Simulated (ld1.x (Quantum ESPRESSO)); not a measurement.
# Pseudopotential generation for Tl: PAW, PBEsol

Task: generate the file, and judge it by its errors in other configurations, its logarithmic derivatives, its ghosts and its cutoff.

Method: ld1.x (Quantum ESPRESSO) 7.5, PBEsol, scalar-relativistic.

## (1) The design

Typed settings, in words:

- element: thallium (Tl, Z = 81)
- type: PAW
- frozen core: [Xe] 4f14
- valence charge: 13
- reference configuration: 5d10 6s1.5 6p1.5
- partial waves: 6s (bound): rcut 1.70, rcutus 2.15 bohr; 6s channel at 1.45 Ry: rcut 1.70, rcutus 2.15 bohr; 6p (bound): rcut 2.40, rcutus 2.85 bohr; 6p channel at 0.3 Ry: rcut 2.40, rcutus 2.85 bohr; 5d (bound): rcut 1.35, rcutus 1.80 bohr; 5d channel at 2.7 Ry: rcut 1.35, rcutus 1.80 bohr
- local potential: all-electron potential smoothed inside 1.35 bohr (lloc = -1)
- core correction: Bessel-smoothed model core inside 1.65 bohr
- augmentation charge: BESSEL, radius 1.05 bohr

An earlier all-electron run gives the scale for the radii.

All-electron outer shells of the reference configuration (PBEsol, scalar-relativistic, ld1.x):

```
shell  level (eV)  outermost node (bohr)  outermost maximum (bohr)
   4f     -115.08                      –                      0.36
   5p      -77.09                   0.50                      0.90
   5d      -16.43                   0.53                      1.11
   6s      -10.25                   1.04                      2.05
   6p       -2.80                   1.23                      2.84
```

## (2) The generation run

The input, Tl.in:

```
 &input
   title='Tl', zed=81., rel=1, dft='PBESOL', iswitch=3,
   config='[Xe] 4f14 5d10 6s1.5 6p1.5',
   nld=3, rlderiv=3.10, eminld=-3.0, emaxld=5.0, deld=0.02
 /
 &inputp
   pseudotype=3, lpaw=.true., tm=.true., lloc=-1, rcloc=1.35,
   nlcc=.true., new_core_ps=.true., rcore=1.65,
   which_augfun='BESSEL', rmatch_augfun=1.05,
   file_pseudopw='Tl.UPF', file_wfcaegen='ae.wfc', file_wfcncgen='nc.wfc', file_beta='beta', file_chi='chi', file_wfcusgen='us.wfc'
 /
6
6S  1  0   1.50   0.00  1.70  2.15  0.0
6S  1  0   0.00   1.45  1.70  2.15  0.0
6P  2  1   1.50   0.00  2.40  2.85  0.0
6P  2  1   0.00   0.30  2.40  2.85  0.0
5D  3  2  10.00   0.00  1.35  1.80  0.0
5D  3  2   0.00   2.70  1.35  1.80  0.0
 &test
   configts(1)='5d10 6s1.5 6p1.5'
 /
```

On the command line:

```
$ ld1.x < Tl.in > Tl.out
```

What the program wrote to Tl.out (without the banner and most projector matrices):

```text
     Program LD1 v.7.5
     --------------------------- All-electron run ----------------------------

     Tl
     scalar relativistic calculation

     atomic number is 81.00
     dft =PBESOL   lsd =0 sic =0 latt =0  beta=0.20 tr2=1.0E-14
     Exchange-correlation= PBESOL
                           (   1   4  10   8   0   0   0)
     mesh =1281 r(mesh) = 100.03807 a.u. xmin = -7.00 dx = 0.01250
     1 Ry =  13.60569312 eV, c = 137.03599908

     n l     nl                  e(Ry)          e(Ha)          e(eV)
     1 0     1S 1( 2.00)     -6292.2246     -3146.1123    -85610.0771
     2 0     2S 1( 2.00)     -1120.3928      -560.1964    -15243.7206
     2 1     2P 1( 6.00)      -963.5851      -481.7926    -13110.2434
     3 0     3S 1( 2.00)      -267.4704      -133.7352     -3639.1198
     3 1     3P 1( 6.00)      -222.3523      -111.1762     -3025.2576
     4 0     4S 1( 2.00)       -59.7278       -29.8639      -812.6379
     4 1     4P 1( 6.00)       -44.9408       -22.4704      -611.4504
     3 2     3D 1(10.00)      -175.6381       -87.8191     -2389.6782
     5 0     5S 1( 2.00)        -9.7053        -4.8526      -132.0467
     5 1     5P 1( 6.00)        -5.6663        -2.8332       -77.0942
     4 2     4D 1(10.00)       -27.6245       -13.8123      -375.8506
     4 3     4F 1(14.00)        -8.4581        -4.2291      -115.0789
     5 2     5D 1(10.00)        -1.2074        -0.6037       -16.4276
     6 0     6S 1( 1.50)        -0.7533        -0.3767       -10.2494
     6 1     6P 1( 1.50)        -0.2055        -0.1028        -2.7961

     final scf error:  2.2E-15 reached in  27 iterations

     Etot =  -40480.671950 Ry,  -20240.335975 Ha, -550767.599962 eV

     Ekin =   45607.342677 Ry,   22803.671338 Ha,  620519.508613 eV
     Encl = -100976.876420 Ry,  -50488.438210 Ha,-1373860.393095 eV
     Eh   =   15634.466809 Ry,    7817.233405 Ha,  212717.757550 eV
     Exc  =    -745.605015 Ry,    -372.802508 Ha,  -10144.473030 eV

     normalization and overlap integrals

     s(1S/1S) =  1.000000  <r> =   0.0163  <r2> =    0.0004  r(max) =   0.0100
     s(2S/2S) =  1.000000  <r> =   0.0688  <r2> =    0.0056  r(max) =   0.0582
     s(2P/2P) =  1.000000  <r> =   0.0624  <r2> =    0.0048  r(max) =   0.0482
     s(3S/3S) =  1.000000  <r> =   0.1776  <r2> =    0.0361  r(max) =   0.1642
     s(3P/3P) =  1.000000  <r> =   0.1793  <r2> =    0.0373  r(max) =   0.1642
     s(4S/4S) =  1.000000  <r> =   0.3917  <r2> =    0.1731  r(max) =   0.3699
     s(4P/4P) =  1.000000  <r> =   0.4177  <r2> =    0.1983  r(max) =   0.3889
     s(3D/3D) =  1.000000  <r> =   0.1625  <r2> =    0.0309  r(max) =   0.1327
     s(5S/5S) =  1.000000  <r> =   0.8766  <r2> =    0.8616  r(max) =   0.8030
     s(5P/5P) =  1.000000  <r> =   1.0072  <r2> =    1.1458  r(max) =   0.8986
     s(4D/4D) =  1.000000  <r> =   0.4399  <r2> =    0.2234  r(max) =   0.3938
     s(4F/4F) =  1.000000  <r> =   0.4677  <r2> =    0.2629  r(max) =   0.3563
     s(5D/5D) =  1.000000  <r> =   1.3858  <r2> =    2.2579  r(max) =   1.1113
     s(6S/6S) =  1.000000  <r> =   2.4492  <r2> =    6.8418  r(max) =   2.0504
     s(6P/6P) =  1.000000  <r> =   3.6756  <r2> =   15.8979  r(max) =   2.8379

     ------------------------ End of All-electron run ------------------------

     --------------------- Generating PAW atomic setup --------------------

      Generating local potential from pseudized AE potential:
      Matching radius rcloc =   1.3500

      Local pseudo, rcloc= 1.357 Estimated cut-off energy=    13.73 Ry

      Computing core charge for nlcc:

       r > 1.66 : true rho core
      Core charge pseudized with two Bessel functions
      Integrated core pseudo-charge :   8.31
      Wfc-us  6S rcutus= 2.129  Estimated cut-off energy=     9.94 Ry
      Wfc-us  6S rcutus= 2.129  Estimated cut-off energy=    13.95 Ry
      Wfc-us  6P rcutus= 2.874  Estimated cut-off energy=     9.07 Ry
      Wfc-us  6P rcutus= 2.874  Estimated cut-off energy=    10.02 Ry
      Wfc-us  5D rcutus= 1.787  Estimated cut-off energy=    36.88 Ry
      Wfc-us  5D rcutus= 1.787  Estimated cut-off energy=    65.52 Ry

     Required augmentation: BESSEL   radius:    1.050000
     Suggested rho cutoff for augmentation:  88.85 Ry

     Estimated PAW energy = -825.405865 Ryd

     The PAW screened D coefficients
     2.29146     2.36178     0.00000     0.00000     0.00000     0.00000
     2.36178     2.45901     0.00000     0.00000     0.00000     0.00000
     0.00000     0.00000     0.58093     0.57893     0.00000     0.00000
     0.00000     0.00000     0.57893     0.57895     0.00000     0.00000
     0.00000     0.00000     0.00000     0.00000     0.06655     1.21721
     0.00000     0.00000     0.00000     0.00000     1.21721     0.39650

     The PAW descreened D coefficients (US)
    -0.92605    -0.99109     0.00000     0.00000     0.00000     0.00000
    -0.99109    -1.02507     0.00000     0.00000     0.00000     0.00000
     0.00000     0.00000    -1.35771    -1.33082     0.00000     0.00000
     0.00000     0.00000    -1.33082    -1.30634     0.00000     0.00000
     0.00000     0.00000     0.00000     0.00000     4.22184    -1.70449
     0.00000     0.00000     0.00000     0.00000    -1.70449    -9.59401

     ------------------- End of pseudopotential generation -------------------

     [... the all-electron block is printed once more ...]


     Computing logarithmic derivative in   3.11684
     Computing logarithmic derivative in   3.11684
     Computing the partial wave expansion
     R is outside the sphere for l=    0 j= 0.00
     R is outside the sphere for l=    0 j= 0.00
     R is outside the sphere for l=    1 j= 0.00
     R is outside the sphere for l=    1 j= 0.00
     R is outside the sphere for l=    2 j= 0.00
     R is outside the sphere for l=    2 j= 0.00

     ---------------------- Testing the pseudopotential ----------------------

     Tl
     scalar relativistic calculation

     atomic number is 81.00   valence charge is 13.00
     dft = SLA  PW   PSX  PSC   lsd =0 sic =0 latt =0  beta=0.20 tr2=1.0E-14
     mesh =1281 r(mesh) = 100.03807 xmin = -7.00 dx = 0.01250

     n l     nl             e AE (Ry)        e PS (Ry)    De AE-PS (Ry)
     3 2     5D   1(10.00)       -1.20740       -1.20741        0.00001
     1 0     6S   1( 1.50)       -0.75332       -0.75332        0.00000
     2 1     6P   1( 1.50)       -0.20551       -0.20551        0.00000

     eps = 2.1E-15  iter =  4

     Etot =  -40480.671950 Ry,  -20240.335975 Ha, -550767.599962 eV
     Etotps =  -825.405891 Ry,    -412.702946 Ha,  -11230.219259 eV

     Ekin =     224.995960 Ry,     112.497980 Ha,    3061.225992 eV
     Encl =    -395.654125 Ry,    -197.827062 Ha,   -5383.148604 eV
     Ehrt =      90.857282 Ry,      45.428641 Ha,    1236.176296 eV
     Ecxc =    -745.605009 Ry,    -372.802504 Ha,  -10144.472943 eV
     (Ecc =     -12.479798 Ry,      -6.239899 Ha,    -169.796302 eV)

     ---------------------- End of pseudopotential test ----------------------
```

It took 2.8 s on 1 thread of Neoverse-V2, shared host. This counts the later configuration tests of the new file too.

Partial waves on a coarse radial grid (AE all-electron, PS pseudo):

| r (bohr) | 6s AE | 6s PS | 5d AE | 5d PS |
| --- | --- | --- | --- | --- |
| 0.143 | -0.1556 | 0.0563 | 0.2203 | 0.0060 |
| 0.285 | 0.2224 | 0.1132 | -0.4169 | 0.0446 |
| 0.428 | 0.0437 | 0.1722 | -0.3333 | 0.1369 |
| 0.570 | -0.2613 | 0.2329 | 0.1181 | 0.2820 |
| 0.713 | -0.3574 | 0.2962 | 0.5348 | 0.4615 |
| 0.855 | -0.2613 | 0.3607 | 0.7978 | 0.6395 |
| 0.998 | -0.0690 | 0.4261 | 0.9215 | 0.7829 |
| 1.140 | 0.1415 | 0.4900 | 0.9460 | 0.8651 |
| 1.283 | 0.3319 | 0.5513 | 0.9106 | 0.8799 |
| 1.425 | 0.4834 | 0.6067 | 0.8439 | 0.8386 |
| 1.568 | 0.5952 | 0.6548 | 0.7627 | 0.7634 |
| 1.710 | 0.6693 | 0.6927 | 0.6788 | 0.6790 |
| 1.853 | 0.7127 | 0.7190 | 0.5971 | 0.5971 |
| 1.995 | 0.7311 | 0.7318 | 0.5218 | 0.5218 |
| 2.138 | 0.7304 | 0.7304 | 0.4531 | 0.4531 |
| 2.280 | 0.7156 | 0.7156 | 0.3923 | 0.3923 |
| 2.423 | 0.6905 | 0.6905 | 0.3383 | 0.3383 |
| 2.565 | 0.6587 | 0.6587 | 0.2914 | 0.2914 |
| 2.708 | 0.6222 | 0.6222 | 0.2504 | 0.2504 |
| 2.850 | 0.5834 | 0.5834 | 0.2151 | 0.2151 |
| 2.992 | 0.5436 | 0.5436 | 0.1846 | 0.1846 |
| 3.135 | 0.5035 | 0.5035 | 0.1582 | 0.1582 |
| 3.278 | 0.4643 | 0.4643 | 0.1355 | 0.1355 |
| 3.420 | 0.4267 | 0.4267 | 0.1160 | 0.1160 |
| 3.563 | 0.3906 | 0.3906 | 0.0993 | 0.0993 |
| 3.705 | 0.3567 | 0.3567 | 0.0850 | 0.0850 |

## (3) Configuration tests

The input, Tl.test.in:

```
 &input
   title='Tl', zed=81., rel=1, dft='PBESOL', iswitch=2,
   config='[Xe] 4f14 5d10 6s1.5 6p1.5'
 /
 &test
   file_pseudo='Tl.UPF', nconf=8,
   configts(1)='5d10 6s1.5 6p1.5',
   configts(2)='5d10 6s2 6p1',
   configts(3)='5d10 6s2 6p0',
   configts(4)='5d10 6s1 6p0',
   configts(5)='5d10 6s1 6p1',
   configts(6)='5d9 6s2 6p2',
   configts(7)='5d10 6s0 6p0',
   configts(8)='5d9 6s0 6p0'
 /
```

On the command line:

```
$ ld1.x < Tl.test.in > Tl.test.out
```

Tl.test.out, the pseudopotential blocks:

```text
     ---------------------- Testing the pseudopotential ----------------------

     Tl
     scalar relativistic calculation

     atomic number is 81.00   valence charge is 13.00
     dft =SLA  PW   PSX  PSC   lsd =0 sic =0 latt =0  beta=0.20 tr2=1.0E-14
     mesh =1281 r(mesh) = 100.03807 xmin = -7.00 dx = 0.01250

     n l     nl             e AE (Ry)        e PS (Ry)    De AE-PS (Ry)
     3 2     5D   1(10.00)       -1.20740       -1.20741        0.00001
     1 0     6S   1( 1.50)       -0.75332       -0.75332        0.00000
     2 1     6P   1( 1.50)       -0.20551       -0.20551        0.00000

     eps = 3.7E-15  iter =  4

     Etot =  -40480.671950 Ry,  -20240.335975 Ha, -550767.599960 eV
     Etotps =  -825.405892 Ry,    -412.702946 Ha,  -11230.219262 eV

     Ekin =     224.995961 Ry,     112.497981 Ha,    3061.226001 eV
     Encl =    -395.654126 Ry,    -197.827063 Ha,   -5383.148617 eV
     Ehrt =      90.857282 Ry,      45.428641 Ha,    1236.176298 eV
     Ecxc =    -745.605009 Ry,    -372.802505 Ha,  -10144.472944 eV
     (Ecc =     -12.479798 Ry,      -6.239899 Ha,    -169.796302 eV)

     ---------------------- End of pseudopotential test ----------------------

     ---------------------- Testing the pseudopotential ----------------------

     Tl
     [...]
     n l     nl             e AE (Ry)        e PS (Ry)    De AE-PS (Ry)
     3 2     5D   1(10.00)       -1.13766       -1.13761       -0.00005
     1 0     6S   1( 2.00)       -0.70530       -0.70519       -0.00011
     2 1     6P   1( 1.00)       -0.17351       -0.17349       -0.00002

     eps = 4.5E-15  iter = 11

     Etot =  -40480.941842 Ry,  -20240.470921 Ha, -550771.272032 eV
     Etotps =  -825.675825 Ry,    -412.837913 Ha,  -11233.891897 eV
     dEtot_ae =      -0.269892 Ry
     dEtot_ps =      -0.269934 Ry,   Delta E=       0.000041 Ry

     [...]
     ---------------------- End of pseudopotential test ----------------------

     ---------------------- Testing the pseudopotential ----------------------

     Tl
     [...]
     n l     nl             e AE (Ry)        e PS (Ry)    De AE-PS (Ry)
     3 2     5D   1(10.00)       -1.67445       -1.67379       -0.00066
     1 0     6S   1( 2.00)       -1.20366       -1.20300       -0.00066
     2 1     6P   1( 0.00)       -0.59945       -0.59873       -0.00072

     eps = 1.8E-15  iter =  9

     Etot =  -40480.563516 Ry,  -20240.281758 Ha, -550766.124649 eV
     Etotps =  -825.297577 Ry,    -412.648788 Ha,  -11228.745562 eV
     dEtot_ae =       0.108433 Ry
     dEtot_ps =       0.108315 Ry,   Delta E=       0.000118 Ry

     [...]
     ---------------------- End of pseudopotential test ----------------------

     ---------------------- Testing the pseudopotential ----------------------

     Tl
     [...]
     n l     nl             e AE (Ry)        e PS (Ry)    De AE-PS (Ry)
     3 2     5D   1(10.00)       -2.43955       -2.43841       -0.00114
     1 0     6S   1( 1.00)       -1.86864       -1.86705       -0.00159
     2 1     6P   1( 0.00)       -1.17313       -1.17060       -0.00253

     eps = 1.9E-15  iter = 11

     Etot =  -40479.031586 Ry,  -20239.515793 Ha, -550745.281671 eV
     Etotps =  -823.766161 Ry,    -411.883080 Ha,  -11207.909590 eV
     dEtot_ae =       1.640364 Ry
     dEtot_ps =       1.639731 Ry,   Delta E=       0.000633 Ry

     [...]
     ---------------------- End of pseudopotential test ----------------------

     ---------------------- Testing the pseudopotential ----------------------

     Tl
     [...]
     n l     nl             e AE (Ry)        e PS (Ry)    De AE-PS (Ry)
     3 2     5D   1(10.00)       -1.80711       -1.80702       -0.00009
     1 0     6S   1( 1.00)       -1.29629       -1.29618       -0.00011
     2 1     6P   1( 1.00)       -0.67072       -0.67034       -0.00038

     eps = 3.3E-15  iter = 13

     Etot =  -40479.948723 Ry,  -20239.974361 Ha, -550757.759958 eV
     Etotps =  -824.682479 Ry,    -412.341240 Ha,  -11220.376739 eV
     dEtot_ae =       0.723227 Ry
     dEtot_ps =       0.723412 Ry,   Delta E=      -0.000185 Ry

     [...]
     ---------------------- End of pseudopotential test ----------------------

     ---------------------- Testing the pseudopotential ----------------------

     Tl
     [...]
     n l     nl             e AE (Ry)        e PS (Ry)    De AE-PS (Ry)
     3 2     5D   1( 9.00)       -1.45407       -1.46148        0.00741  !
     1 0     6S   1( 2.00)       -0.86258       -0.86265        0.00007
     2 1     6P   1( 2.00)       -0.25766       -0.25782        0.00016

     eps = 1.7E-15  iter = 17

     Etot =  -40479.861461 Ry,  -20239.930730 Ha, -550756.572698 eV
     Etotps =  -824.591892 Ry,    -412.295946 Ha,  -11219.144229 eV
     dEtot_ae =       0.810489 Ry
     dEtot_ps =       0.814000 Ry,   Delta E=      -0.003511 Ry

     [...]
     ---------------------- End of pseudopotential test ----------------------

     ---------------------- Testing the pseudopotential ----------------------

     Tl
     [...]
     n l     nl             e AE (Ry)        e PS (Ry)    De AE-PS (Ry)
     3 2     5D   1(10.00)       -3.25911       -3.25770       -0.00141
     1 0     6S   1( 0.00)       -2.57250       -2.56910       -0.00340
     2 1     6P   1( 0.00)       -1.79222       -1.78620       -0.00602  !

     eps = 3.6E-15  iter = 12

     Etot =  -40476.814658 Ry,  -20238.407329 Ha, -550715.118838 eV
     Etotps =  -821.550847 Ry,    -410.775424 Ha,  -11177.768711 eV
     dEtot_ae =       3.857291 Ry
     dEtot_ps =       3.855044 Ry,   Delta E=       0.002247 Ry

     [...]
     ---------------------- End of pseudopotential test ----------------------

     ---------------------- Testing the pseudopotential ----------------------

     Tl
     [...]
     n l     nl             e AE (Ry)        e PS (Ry)    De AE-PS (Ry)
     3 2     5D   1( 9.00)       -4.37135       -4.38247        0.01112  !
     1 0     6S   1( 0.00)       -3.44441       -3.44212       -0.00228
     2 1     6P   1( 0.00)       -2.55263       -2.54562       -0.00700  !

     eps = 8.5E-15  iter = 13

     Etot =  -40473.006483 Ry,  -20236.503241 Ha, -550663.305972 eV
     Etotps =  -817.737256 Ry,    -408.868628 Ha,  -11125.882157 eV
     dEtot_ae =       7.665467 Ry
     dEtot_ps =       7.668636 Ry,   Delta E=      -0.003169 Ry

     [...]
     ---------------------- End of pseudopotential test ----------------------
```

Energies count from the reference configuration 5d10 6s1.5 6p1.5; the error is all-electron less pseudo. The frozen-core shift comes from a second all-electron run, not shown, with the core orbitals held at their reference shape; it is that run's ΔE less the relaxed one.

```tsv
valence configuration	charge	ΔE all-electron (eV)	error AE − PS (meV)	frozen-core shift (meV)
5d10 6s2 6p1	0	-3.672	+0.6	-0.5
5d10 6s2 6p0	+1	1.475	+1.6	+2.0
5d10 6s1 6p0	+2	22.318	+8.6	+9.7
5d10 6s1 6p1	+1	9.840	-2.5	+3.3
5d9 6s2 6p2	0	11.027	-48	+42
5d10 6s0 6p0	+3	52.481	+31	+27
5d9 6s0 6p0	+4	104.294	-43	+163
```

## (4) Scattering by logarithmic derivatives

Taken from the files of the generation run. The phase is arctan(r·u′/u) with u = r·R, unwrapped, with energies in Ry. A pole is an energy at which the radial function vanishes at the test radius. The pseudo phase is shifted by a multiple of π to meet the all-electron one at the reference energy. Levels narrower than the energy grid can be missing from the poles. Left out: d, where the overlap operator is not positive , so their phases aren't trusted. The last column is the largest difference on the grid between −1 and +1 Ry.

| channel | radius (bohr) | reference (Ry) | poles AE | poles PS | window around the reference with phases within 0.05 rad (Ry) | largest difference near zero (rad) |
| --- | --- | --- | --- | --- | --- | --- |
| s | 3.12 | -0.75 | -0.12 | -0.12 | the whole range | 0.000 |
| p | 3.12 | -0.21 | 1.13 | 1.13 | below 3.2 | 0.000 |

Phases (rad) along the scan:

| E (Ry) | p AE | p PS | s AE | s PS |
| --- | --- | --- | --- | --- |
| -3.00 | 1.366 | 1.366 | 1.349 | 1.349 |
| -2.52 | 1.342 | 1.342 | 1.315 | 1.315 |
| -2.04 | 1.307 | 1.307 | 1.255 | 1.255 |
| -1.56 | 1.250 | 1.250 | 1.117 | 1.117 |
| -1.08 | 1.139 | 1.139 | 0.408 | 0.408 |
| -0.60 | 0.813 | 0.813 | -1.296 | -1.296 |
| -0.12 | -0.551 | -0.551 | -1.571 | -1.571 |
| 0.36 | -1.316 | -1.316 | -1.680 | -1.680 |
| 0.84 | -1.509 | -1.509 | -1.767 | -1.767 |
| 1.32 | -1.603 | -1.603 | -1.881 | -1.881 |
| 1.80 | -1.673 | -1.673 | -2.112 | -2.112 |
| 2.28 | -1.745 | -1.748 | -2.880 | -2.883 |
| 2.76 | -1.850 | -1.860 | -4.045 | -4.048 |
| 3.24 | -2.073 | -2.127 | -4.404 | -4.407 |
| 3.72 | -2.880 | -3.239 | -4.538 | -4.540 |
| 4.20 | -4.084 | -4.258 | -4.609 | -4.611 |
| 4.68 | -4.418 | -4.500 | -4.654 | -4.658 |

## (5) Plane-wave convergence, by spherical Bessel functions

A separate test, outside the generator: the pseudo-atom's Hamiltonian at the reference potential is diagonalised in spherical Bessel functions j_l(qr) that vanish at 20 bohr, with q² up to the cutoff.

No cutoffs are read. The overlap operator is not positive in d (lowest eigenvalue -0.419), so the test is not defined there. Ghost test: ghost states, bound below the all-electron valence or empty levels of the same l: s at -253.6 eV, p at -121.9 eV (d not tested).

## (6) Results

| quantity | value |
| --- | --- |
| cutoffs | not determined |
| bound ghosts | s at -253.65 eV, p at -121.90 eV |
| largest test error (AE − PS) | -48 meV, for 5d9 6s2 6p2 |
| largest phase difference near zero energy, channels read | 0.000 rad |
| lowest eigenvalue of the overlap (Bessel basis) | -0.419 (d) |

**Reading.** A bound ghost (s, p) makes it unfit for use: electrons can fall into a state that the atom doesn't have. The overlap operator is not positive definite in d, so a plane-wave run would break down once the basis is large enough. By total energies transferability is fair: the largest error is 48 meV on 11.0 eV, for 5d9 6s2 6p2. Freezing the core accounts for most of it. No cutoffs are read. Near zero energy the phases of the channels with partial waves that could be evaluated agree within 0.001 rad. All of this concerns the isolated atom, not yet a solid.
